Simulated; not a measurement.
**C2H7Ga: molecular dynamics**

Aim: follow the molecule's vibrations and see whether its bonds hold. The start is relaxed first. Runs: 100 steps of 0.25 fs under a Langevin thermostat, set from 400 K to 1200 K by a schedule; 100 steps of 0.5 fs under a Langevin thermostat at 3000 K; 40 steps of 2 fs at constant energy, with velocities drawn for 500 K.

All numbers below are computed with an electronic-structure code (RKS PBE/def2-SVP).

## (1) The system as given

Bond lengths: Ga1–H2 1.570 Å, Ga1–H3 1.570 Å, Ga1–C4 1.980 Å, C4–H5 1.110 Å, C4–H6 1.110 Å, C4–C7 1.520 Å, C7–H8 1.110 Å, C7–H9 1.110 Å, C7–H10 1.110 Å. Angles (14 of 15 angles, heavy atoms first): Ga1–C4–C7 109.5°, H2–Ga1–C4 120.0°, H3–Ga1–C4 120.0°, Ga1–C4–H5 109.5°, Ga1–C4–H6 109.5°, H5–C4–C7 109.4°, H6–C4–C7 109.4°, C4–C7–H8 109.5°, C4–C7–H9 109.5°, C4–C7–H10 109.5°, H2–Ga1–H3 120.0°, H5–C4–H6 109.4°, H8–C7–H9 109.4°, H8–C7–H10 109.4°.

Structure file:

```xyz
10

Ga    0.0000    0.0000    0.0000
H     0.0000    0.0000    1.5700
H     1.3596    0.0000   -0.7850
C    -1.7147    0.0000   -0.9900
H    -2.2748   -0.9305   -0.7608
H    -2.3188    0.8797   -0.6846
C    -1.4385    0.0696   -2.4831
H    -2.3553   -0.2101   -3.0429
H    -1.1392    1.1028   -2.7568
H    -0.6190   -0.6331   -2.7415
```

## (2) Relaxing the start

input.yaml

```yaml
crystal:
  periodic: [false, false, false]
  atoms:
    - { symbol: Ga, position_ang: [0.0, 0.0, 0.0] }
    - { symbol: H, position_ang: [0.0, 0.0, 1.57] }
    - { symbol: H, position_ang: [1.3596, 0.0, -0.785] }
    - { symbol: C, position_ang: [-1.7147, 0.0, -0.99] }
    - { symbol: H, position_ang: [-2.2748, -0.9305, -0.7608] }
    - { symbol: H, position_ang: [-2.3188, 0.8797, -0.6846] }
    - { symbol: C, position_ang: [-1.4385, 0.0696, -2.4831] }
    - { symbol: H, position_ang: [-2.3553, -0.2101, -3.0429] }
    - { symbol: H, position_ang: [-1.1392, 1.1028, -2.7568] }
    - { symbol: H, position_ang: [-0.619, -0.6331, -2.7415] }
basis:
  gaussian: { orbitals: def2-SVP }
hamiltonian:
  xc: pbe
relax:
  f_tol: 0.02
  max_steps: 40
output:
  orbitals: {}
```

Run with:

```console
$ dft run input.yaml --threads 1 --pin off --max-ram 2048MiB --backend cpu --events-out ev --progress --plain --runs-dir out
```

What it wrote, cut to the lines that bear on the results:

```text
Warning: RAYON_NUM_THREADS=1 ignored (pool sized by the plan → 1); use --threads N
[...]
Functional definition: PBE
[...]
1077 factors; their error is unknown
[...]
mean field -54545.90042703 eV, -2004.5248681541 hartree, gradient 2.5e-5 eV, S^2 0.000000; 0 other end points of the search recorded, 0 dependent functions left out
[...]
reference -54545.90046482 eV, -2004.5248695430 hartree; 25, 25 occupied and 70, 70 virtual orbitals, 1077 factors
relax step   1: F+E_penalty+E_count = -54545.90042703 eV  Δ(F+E_penalty+E_count) = +0.000e0 eV  max|allowed force component| = 3.696e-1 eV/Å  Δτ_max = 0.0000 Å  (26 SCF iters, accepted)
[...]
relax step   5: F+E_penalty+E_count = -54546.01074517 eV  Δ(F+E_penalty+E_count) = -1.262e-3 eV  max|allowed force component| = 3.385e-2 eV/Å  Δτ_max = 0.0276 Å  (28 SCF iters, accepted)
[...]
relax step   6: F+E_penalty+E_count = -54546.01091553 eV  Δ(F+E_penalty+E_count) = -1.704e-4 eV  max|allowed force component| = 7.003e-3 eV/Å  Δτ_max = 0.0137 Å  (28 SCF iters, accepted)
1077 factors; their error is unknown
[...]
mean field -54546.01091553 eV, -2004.5289285317 hartree, gradient 1.7e-5 eV, S^2 0.000000; 1 other end points of the search recorded, 0 dependent functions left out
[...]
reference -54546.01095376 eV, -2004.5289299367 hartree; 25, 25 occupied and 70, 70 virtual orbitals, 1077 factors
Total energy: -54546.01095376 eV, -2004.5289299367 hartree
Atom 0 at     0.024207     0.040034     0.065351 Å, force     0.001075     0.002657    -0.003589 eV/Å
Atom 1 at    -0.061064     0.023083     1.651161 Å, force     0.003412    -0.001273     0.000541 eV/Å
Atom 2 at     1.449338     0.100970    -0.635365 Å, force     0.003129     0.001100     0.004905 eV/Å
Atom 3 at    -1.643456    -0.026812    -1.016572 Å, force     0.007003    -0.002004     0.002521 eV/Å
Atom 4 at    -2.158840    -0.969482    -0.720173 Å, force    -0.005370    -0.001844    -0.001522 eV/Å
Atom 5 at    -2.306117     0.779801    -0.628713 Å, force    -0.005232     0.001431    -0.000086 eV/Å
Atom 6 at    -1.485335     0.063693    -2.538329 Å, force    -0.006635     0.000550     0.002220 eV/Å
Atom 7 at    -2.461024    -0.004935    -3.066270 Å, force     0.002372     0.001571    -0.003188 eV/Å
Atom 8 at    -1.015963     1.020286    -2.848597 Å, force     0.001230    -0.000361    -0.001807 eV/Å
Atom 9 at    -0.842445    -0.748238    -2.937192 Å, force    -0.000984    -0.001826     0.000003 eV/Å
Dipole moment:    -0.151272    -0.006252    -0.089053 e Å
```

Run time: 17 s. Hardware: 1 thread of Arm Neoverse V2, shared host; peak memory 0.12 GiB.

Step by step:

```csv
step,energy from step 1 (eV),largest force component (eV/Å)
1,0.0000,0.3696
2,-0.0911,0.1725
3,-0.1039,0.1262
4,-0.1091,0.1120
5,-0.1103,0.0339
6,-0.1105,0.0070
```

Step 1 is the start.

After: Bond lengths: Ga1–H2 1.588 Å, Ga1–H3 1.589 Å, Ga1–C4 1.989 Å, C4–H5 1.114 Å, C4–H6 1.114 Å, C4–C7 1.533 Å, C7–H8 1.111 Å, C7–H9 1.110 Å, C7–H10 1.110 Å. Angles (14 of 15 angles, heavy atoms first): Ga1–C4–C7 116.8°, H2–Ga1–C4 119.9°, H3–Ga1–C4 120.9°, Ga1–C4–H5 105.8°, Ga1–C4–H6 106.6°, H5–C4–C7 111.2°, H6–C4–C7 111.4°, C4–C7–H8 112.2°, C4–C7–H9 111.8°, C4–C7–H10 111.9°, H2–Ga1–H3 119.3°, H5–C4–H6 104.2°, H8–C7–H9 107.0°, H8–C7–H10 107.0°.

## (3) Run 1

100 steps of 0.25 fs under a Langevin thermostat, set from 400 K to 1200 K by a schedule, from the relaxed start.

input.yaml

```yaml
crystal:
  periodic: [false, false, false]
  atoms:
    - { symbol: Ga, position_ang: [0.024207, 0.040034, 0.065351] }
    - { symbol: H, position_ang: [-0.061064, 0.023083, 1.651161] }
    - { symbol: H, position_ang: [1.449338, 0.10097, -0.635365] }
    - { symbol: C, position_ang: [-1.643456, -0.026812, -1.016572] }
    - { symbol: H, position_ang: [-2.15884, -0.969482, -0.720173] }
    - { symbol: H, position_ang: [-2.306117, 0.779801, -0.628713] }
    - { symbol: C, position_ang: [-1.485335, 0.063693, -2.538329] }
    - { symbol: H, position_ang: [-2.461024, -0.004935, -3.06627] }
    - { symbol: H, position_ang: [-1.015963, 1.020286, -2.848597] }
    - { symbol: H, position_ang: [-0.842445, -0.748238, -2.937192] }
basis:
  gaussian: { orbitals: def2-SVP }
hamiltonian:
  xc: pbe
md:
  timestep: 0.25
  n_steps: 100
  ensemble: nvt_langevin
  temperature: 400.0
  initial_velocities: maxwell_boltzmann
  seed: 825153
  friction: 0.01
  temperature_schedule:
    - { n_steps: 25, end_temperature: 400.0 }
    - { n_steps: 75, end_temperature: 1200.0 }
```

Run with:

```console
$ dft run input.yaml --threads 1 --pin off --max-ram 2048MiB --backend cpu --events-out ev --progress --plain --runs-dir out
```

What it wrote, cut to the lines that bear on the results:

```text
Warning: RAYON_NUM_THREADS=1 ignored (pool sized by the plan → 1); use --threads N
[...]
[... 1 set-up line as earlier in the session ...]
[...]
1077 factors; their error is unknown
[...]
mean field -54546.01091807 eV, -2004.5289286248 hartree, gradient 3.0e-5 eV, S^2 0.000000; 0 other end points of the search recorded, 0 dependent functions left out
[...]
reference -54546.01095619 eV, -2004.5289300257 hartree; 25, 25 occupied and 70, 70 virtual orbitals, 1077 factors
md step     0: t =     0.00 fs  T =   360.0 K (target 400.0 K)  F+E_penalty+E_count = -54546.01091807 eV  E_kin = 0.465336 eV  (27 SCF iters)
[...]
md step    12: t =     3.00 fs  T =   257.0 K (target 400.0 K)  F+E_penalty+E_count = -54545.83480903 eV  E_kin = 0.332214 eV  (29 SCF iters)
[...]
md step    24: t =     6.00 fs  T =   252.6 K (target 400.0 K)  F+E_penalty+E_count = -54545.76774221 eV  E_kin = 0.326504 eV  (29 SCF iters)
[...]
md step    36: t =     9.00 fs  T =   219.0 K (target 512.0 K)  F+E_penalty+E_count = -54545.69166341 eV  E_kin = 0.283128 eV  (29 SCF iters)
[...]
md step    47: t =    11.75 fs  T =   298.2 K (target 629.3 K)  F+E_penalty+E_count = -54545.77284778 eV  E_kin = 0.385401 eV  (29 SCF iters)
md step    48: t =    12.00 fs  T =   285.4 K (target 640.0 K)  F+E_penalty+E_count = -54545.75867208 eV  E_kin = 0.368846 eV  (29 SCF iters)
```

## (4) The output, continued: dynamics from the start

The log, continued, cut to the lines that bear on the results:

```text
md step    49: t =    12.25 fs  T =   277.1 K (target 650.7 K)  F+E_penalty+E_count = -54545.74300349 eV  E_kin = 0.358158 eV  (29 SCF iters)
[...]
md step    62: t =    15.50 fs  T =   299.4 K (target 789.3 K)  F+E_penalty+E_count = -54545.71671000 eV  E_kin = 0.386973 eV  (29 SCF iters)
[...]
md step    75: t =    18.75 fs  T =   256.1 K (target 928.0 K)  F+E_penalty+E_count = -54545.60754152 eV  E_kin = 0.331079 eV  (28 SCF iters)
[...]
md step    88: t =    22.00 fs  T =   595.0 K (target 1066.7 K)  F+E_penalty+E_count = -54545.79207197 eV  E_kin = 0.769105 eV  (28 SCF iters)
[...]
md step    99: t =    24.75 fs  T =   279.6 K (target 1184.0 K)  F+E_penalty+E_count = -54545.57482580 eV  E_kin = 0.361389 eV  (29 SCF iters)
[...]
md step   100: t =    25.00 fs  T =   277.8 K (target 1194.7 K)  F+E_penalty+E_count = -54545.57808794 eV  E_kin = 0.359148 eV  (27 SCF iters)
[...]
Atom 0 at    -0.000157     0.057858     0.024546 Å, force     0.900915    -0.490397    -0.623979 eV/Å
Atom 1 at     0.347809     0.129050     1.583220 Å, force    -0.244633     0.116704    -0.226780 eV/Å
Atom 2 at     1.240517    -0.233859    -1.042142 Å, force    -0.326588     0.232272     0.577364 eV/Å
Atom 3 at    -1.682049    -0.070687    -1.001763 Å, force    -2.057087     1.025203     0.652936 eV/Å
Atom 4 at    -2.049056    -1.138039    -0.885175 Å, force     0.097971     0.586877     0.233048 eV/Å
Atom 5 at    -2.536121     0.645723    -0.621921 Å, force     1.173775    -1.322505     0.062497 eV/Å
Atom 6 at    -1.631290     0.228619    -2.480576 Å, force     2.657699     2.152500    -0.744638 eV/Å
Atom 7 at    -2.569130     0.130787    -2.959265 Å, force    -1.677790    -0.544183    -0.846128 eV/Å
Atom 8 at    -1.314774     1.317915    -2.789415 Å, force    -0.458407    -1.197043     0.953484 eV/Å
Atom 9 at    -0.853860    -0.323207    -3.038571 Å, force    -0.065854    -0.559429    -0.037804 eV/Å
Dipole moment:    -0.222577     0.045705     0.013430 e Å
```

It took 4.2 min on 1 thread of Arm Neoverse V2, shared host; peak memory 0.12 GiB.

## (5) Frames and traces

One step in 8; energies are changes from step 0:

```csv
time (fs),T (K),potential energy change (meV/atom)
0.0,360,0.0
2.0,294,11.3
4.0,282,18.8
6.0,253,24.3
8.0,195,35.0
10.0,302,25.0
12.0,285,25.2
14.0,287,32.2
16.0,346,28.9
18.0,301,36.2
20.0,336,39.8
22.0,595,21.9
24.0,361,40.0
25.0,278,43.3
```

time (fs), T (K) and a bar:
```
      0.0        360 #############
      1.0        333 ###########
      2.2        281 #######
      3.2        255 #####
      4.2        284 #######
      5.5        258 #####
      6.5        219 ##
      7.5        187 
      8.8        207 ##
      9.8        265 ######
     10.8        313 ##########
     12.0        285 ########
     13.0        263 ######
     14.2        279 #######
     15.2        301 #########
     16.2        337 ############
     17.5        302 #########
     18.5        284 #######
     19.5        315 ##########
     20.8        460 #####################
     21.8        579 ##############################
     22.8        498 ########################
     24.0        361 #############
     25.0        278 #######
```

## (6) Positions and forces

Extended XYZ, with forces in eV/Å:

```xyz
10
time_fs=3.0 T=257 dE=0.1761
Ga    0.023    0.041    0.066    0.364   -0.246   -0.164
H     0.001   -0.004    1.650   -0.026    0.074    0.010
H     1.433    0.011   -0.702   -0.110    0.081    0.130
C    -1.636   -0.044   -1.005   -0.393    0.415   -0.396
H    -2.117   -1.028   -0.732    0.018    0.491   -0.034
H    -2.297    0.790   -0.605    0.195   -0.693   -0.193
C    -1.503    0.082   -2.566    2.834    0.560    1.577
H    -2.477    0.047   -2.988   -1.311   -0.302   -1.098
H    -1.014    1.087   -2.833   -0.577   -0.950    0.178
H    -0.767   -0.711   -2.937   -0.994    0.572   -0.011
10
time_fs=6.2 T=235 dE=0.2611
Ga    0.021    0.043    0.064    0.657   -0.509   -0.394
H     0.062   -0.026    1.639   -0.046    0.146    0.125
H     1.403   -0.094   -0.764   -0.132    0.171    0.224
C    -1.633   -0.058   -0.995    0.446    0.394   -1.291
H    -2.064   -1.049   -0.735   -0.294    0.105    0.074
H    -2.259    0.756   -0.596   -0.553   -0.082    0.154
C    -1.506    0.106   -2.588   -1.032   -0.240    2.411
H    -2.576    0.061   -2.971    1.152   -0.253   -0.341
H    -1.075    1.085   -2.785    0.102    0.668   -0.336
H    -0.769   -0.632   -2.929   -0.299   -0.399   -0.627
10
time_fs=9.5 T=245 dE=0.2848
Ga    0.019    0.044    0.062    0.700   -0.657   -0.646
H     0.122   -0.038    1.617   -0.084    0.187    0.327
H     1.366   -0.174   -0.802   -0.039    0.226    0.210
C    -1.628   -0.072   -1.003    0.281    1.115   -0.973
H    -2.041   -1.049   -0.720   -0.379   -0.402    0.008
H    -2.286    0.713   -0.572   -0.347   -0.171   -0.025
C    -1.519    0.135   -2.589   -1.783   -0.917    2.516
H    -2.597    0.023   -2.958    1.295    0.064   -0.267
H    -1.143    1.131   -2.748    0.249    0.946   -0.516
H    -0.808   -0.597   -2.969    0.107   -0.390   -0.634
10
time_fs=12.5 T=262 dE=0.2830
Ga    0.016    0.045    0.058    0.562   -0.744   -0.442
H     0.171   -0.059    1.624   -0.159    0.227    0.111
H     1.330   -0.211   -0.821    0.125    0.238    0.121
C    -1.625   -0.079   -1.022   -0.889    0.930    0.463
H    -2.064   -1.066   -0.694    0.196    0.206   -0.490
H    -2.353    0.658   -0.536    0.390   -0.483   -0.548
C    -1.536    0.159   -2.574    1.574    0.059    1.669
H    -2.523   -0.010   -2.952   -1.161    0.018   -0.906
H    -1.197    1.242   -2.758   -0.288   -1.284   -0.123
H    -0.839   -0.609   -3.035   -0.352    0.832    0.144
10
time_fs=15.5 T=299 dE=0.2942
Ga    0.012    0.047    0.051    0.362   -0.720   -0.244
H     0.203   -0.050    1.623   -0.207    0.234   -0.019
H     1.288   -0.222   -0.843    0.352    0.206   -0.005
C    -1.629   -0.082   -1.035   -1.067    0.807    1.141
H    -2.083   -1.055   -0.697    0.371   -0.099   -0.619
H    -2.396    0.586   -0.522    0.432   -0.037   -0.562
C    -1.550    0.182   -2.546   -0.101   -0.020   -0.175
H    -2.537   -0.042   -3.000   -0.259    0.380   -0.069
H    -1.274    1.278   -2.792   -0.142   -1.440    0.189
H    -0.910   -0.570   -3.088    0.259    0.689    0.364
10
time_fs=18.8 T=256 dE=0.4034
Ga    0.007    0.050    0.043    0.302   -0.600   -0.089
H     0.245   -0.003    1.621   -0.243    0.205   -0.164
H     1.258   -0.220   -0.880    0.389    0.167   -0.033
C    -1.645   -0.083   -1.032    0.222    0.048    0.474
H    -2.080   -1.052   -0.717    0.315   -0.670   -0.533
H    -2.412    0.503   -0.570   -0.963    1.353    0.574
C    -1.571    0.209   -2.512   -2.056   -2.843   -1.519
H    -2.592   -0.028   -3.058    1.163    0.517    0.986
H    -1.343    1.207   -2.807    0.555    1.437   -0.095
H    -0.928   -0.505   -3.090    0.315    0.385    0.397
10
time_fs=22.0 T=595 dE=0.2188
Ga    0.004    0.054    0.034    0.649   -0.499   -0.369
H     0.294    0.078    1.607   -0.231    0.144   -0.235
H     1.247   -0.229   -0.972   -0.038    0.199    0.330
C    -1.664   -0.079   -1.017   -0.798    0.226    0.749
H    -2.059   -1.109   -0.784    0.281    0.173   -0.300
H    -2.472    0.558   -0.620   -0.136    0.208    0.521
C    -1.604    0.223   -2.488   -0.235   -0.134   -1.325
H    -2.571    0.049   -3.008   -0.229   -0.103    0.191
H    -1.350    1.252   -2.806    0.155    0.259    0.545
H    -0.909   -0.398   -3.058    0.582   -0.473   -0.107
10
time_fs=25.0 T=278 dE=0.4328
Ga    0.000    0.058    0.025    0.901   -0.490   -0.624
H     0.348    0.129    1.583   -0.245    0.117   -0.227
H     1.240   -0.234   -1.042   -0.327    0.232    0.577
C    -1.682   -0.071   -1.002   -2.057    1.025    0.653
H    -2.049   -1.138   -0.885    0.098    0.587    0.233
H    -2.536    0.646   -0.622    1.174   -1.323    0.062
C    -1.631    0.229   -2.481    2.658    2.152   -0.745
H    -2.569    0.131   -2.959   -1.678   -0.544   -0.846
H    -1.315    1.318   -2.789   -0.458   -1.197    0.954
H    -0.854   -0.323   -3.039   -0.066   -0.559   -0.038
```

On run 1: The set-point goes from 400 to 1200 K in 25 fs, and the last tenth of the run averages 369 K. Such a rate, of order 10^17 K/s, is far beyond any furnace or quench, and the atoms lag the set-point. The bonding pattern survives the run.

## (7) Run 2

100 steps of 0.5 fs under a Langevin thermostat at 3000 K, from the relaxed start.

input.yaml: that of step 3 with these lines changed.

```diff
@@ -18,11 +18,8 @@
 md:
-  timestep: 0.25
+  timestep: 0.5
   n_steps: 100
   ensemble: nvt_langevin
-  temperature: 400.0
+  temperature: 3000.0
   initial_velocities: maxwell_boltzmann
-  seed: 825153
+  seed: 324591
   friction: 0.01
-  temperature_schedule:
-    - { n_steps: 25, end_temperature: 400.0 }
-    - { n_steps: 75, end_temperature: 1200.0 }
```

Run with:

```console
$ dft run input.yaml --threads 1 --pin off --max-ram 2048MiB --backend cpu --events-out ev --progress --plain --runs-dir out
```

What it wrote, cut to the lines that bear on the results:

```text
Warning: RAYON_NUM_THREADS=1 ignored (pool sized by the plan → 1); use --threads N
[...]
[... 1 set-up line as earlier in the session ...]
[...]
1077 factors; their error is unknown
[...]
mean field -54546.01091807 eV, -2004.5289286248 hartree, gradient 3.0e-5 eV, S^2 0.000000; 0 other end points of the search recorded, 0 dependent functions left out
[...]
reference -54546.01095619 eV, -2004.5289300257 hartree; 25, 25 occupied and 70, 70 virtual orbitals, 1077 factors
md step     0: t =     0.00 fs  T =  2700.0 K  F+E_penalty+E_count = -54546.01091807 eV  E_kin = 3.490020 eV  (27 SCF iters)
[...]
md step    12: t =     6.00 fs  T =  2213.9 K  F+E_penalty+E_count = -54544.42376402 eV  E_kin = 2.861654 eV  (29 SCF iters)
[...]
md step    24: t =    12.00 fs  T =  2073.0 K  F+E_penalty+E_count = -54544.32933590 eV  E_kin = 2.679608 eV  (28 SCF iters)
[...]
md step    36: t =    18.00 fs  T =  1768.4 K  F+E_penalty+E_count = -54543.51694351 eV  E_kin = 2.285813 eV  (28 SCF iters)
[...]
md step    48: t =    24.00 fs  T =  1848.7 K  F+E_penalty+E_count = -54543.89712312 eV  E_kin = 2.389600 eV  (29 SCF iters)
md step    49: t =    24.50 fs  T =  2010.4 K  F+E_penalty+E_count = -54544.15521984 eV  E_kin = 2.598642 eV  (29 SCF iters)
```

## (8) The output, continued: dynamics from the start

The log, continued, cut to the lines that bear on the results:

```text
md step    50: t =    25.00 fs  T =  2116.0 K  F+E_penalty+E_count = -54544.33957659 eV  E_kin = 2.735195 eV  (29 SCF iters)
[...]
md step    62: t =    31.00 fs  T =  2501.8 K  F+E_penalty+E_count = -54544.14114704 eV  E_kin = 3.233868 eV  (29 SCF iters)
[...]
md step    74: t =    37.00 fs  T =  3255.3 K  F+E_penalty+E_count = -54544.92227601 eV  E_kin = 4.207747 eV  (30 SCF iters)
[...]
md step    86: t =    43.00 fs  T =  2273.0 K  F+E_penalty+E_count = -54544.22362016 eV  E_kin = 2.938125 eV  (31 SCF iters)
[...]
md step    98: t =    49.00 fs  T =  2223.6 K  F+E_penalty+E_count = -54543.99188073 eV  E_kin = 2.874172 eV  (28 SCF iters)
[...]
md step    99: t =    49.50 fs  T =  2200.3 K  F+E_penalty+E_count = -54543.90345160 eV  E_kin = 2.844154 eV  (30 SCF iters)
[...]
Atom 0 at     0.175292     0.136912    -0.010483 Å, force    -2.194298     0.665753    -2.214996 eV/Å
Atom 1 at     0.513203     1.519484     0.817615 Å, force     0.003056    -1.038432    -0.055672 eV/Å
Atom 2 at     0.743218    -0.727650    -1.230711 Å, force     1.183919     0.019510     0.569978 eV/Å
Atom 3 at    -1.758433    -0.514750    -0.962431 Å, force     2.960812    -1.799755    -1.081653 eV/Å
Atom 4 at    -1.412064    -1.635551    -1.005993 Å, force    -0.158571     1.222532     0.701222 eV/Å
Atom 5 at    -2.627957    -0.618198    -0.441400 Å, force    -3.111547     0.286877     2.511349 eV/Å
Atom 6 at    -2.155450    -0.462759    -2.473666 Å, force     4.685488     2.833692     0.015674 eV/Å
Atom 7 at    -2.508347     0.555389    -2.904723 Å, force     0.689227    -1.040712     0.586945 eV/Å
Atom 8 at    -1.031648    -0.759886    -2.888241 Å, force    -2.955953     0.543132    -0.395445 eV/Å
Atom 9 at    -2.948318    -1.136990    -2.634077 Å, force    -1.102134    -1.692597    -0.637402 eV/Å
Dipole moment:     0.120094    -0.050369     0.292848 e Å
```

It took 4.6 min on 1 thread of Arm Neoverse V2, shared host; peak memory 0.12 GiB.

## (9) Frames and traces

One step in 6; energies are changes from step 0:

```csv
time (fs),T (K),potential energy change (meV/atom)
0.0,2700,0.0
3.0,2292,121.1
6.0,2214,158.7
9.0,1576,235.4
12.0,2073,168.2
15.0,1498,253.5
18.0,1768,249.4
21.0,1569,282.0
24.0,1849,211.4
27.0,1723,235.2
30.0,2251,194.2
33.0,2504,178.8
36.0,2658,171.1
39.0,2597,160.0
42.0,2397,177.2
45.0,2116,231.7
48.0,2075,223.7
50.0,2263,232.6
```

time (fs), T (K) and a bar:
```
      0.0       2700 #####################
      2.0       2188 #############
      4.5       2764 ######################
      6.5       1989 #########
      8.5       1600 ###
     11.0       1934 ########
     13.0       1945 #########
     15.0       1498 #
     17.5       1761 ######
     19.5       1498 #
     21.5       1418 
     24.0       1849 #######
     26.0       2048 ##########
     28.5       1617 ###
     30.5       2248 ##############
     32.5       2545 ##################
     35.0       2471 #################
     37.0       3255 ##############################
     39.0       2597 ###################
     41.5       2391 ################
     43.5       2179 ############
     45.5       1967 #########
     48.0       2075 ###########
     50.0       2263 ##############
```

[end of part 1 of 2]
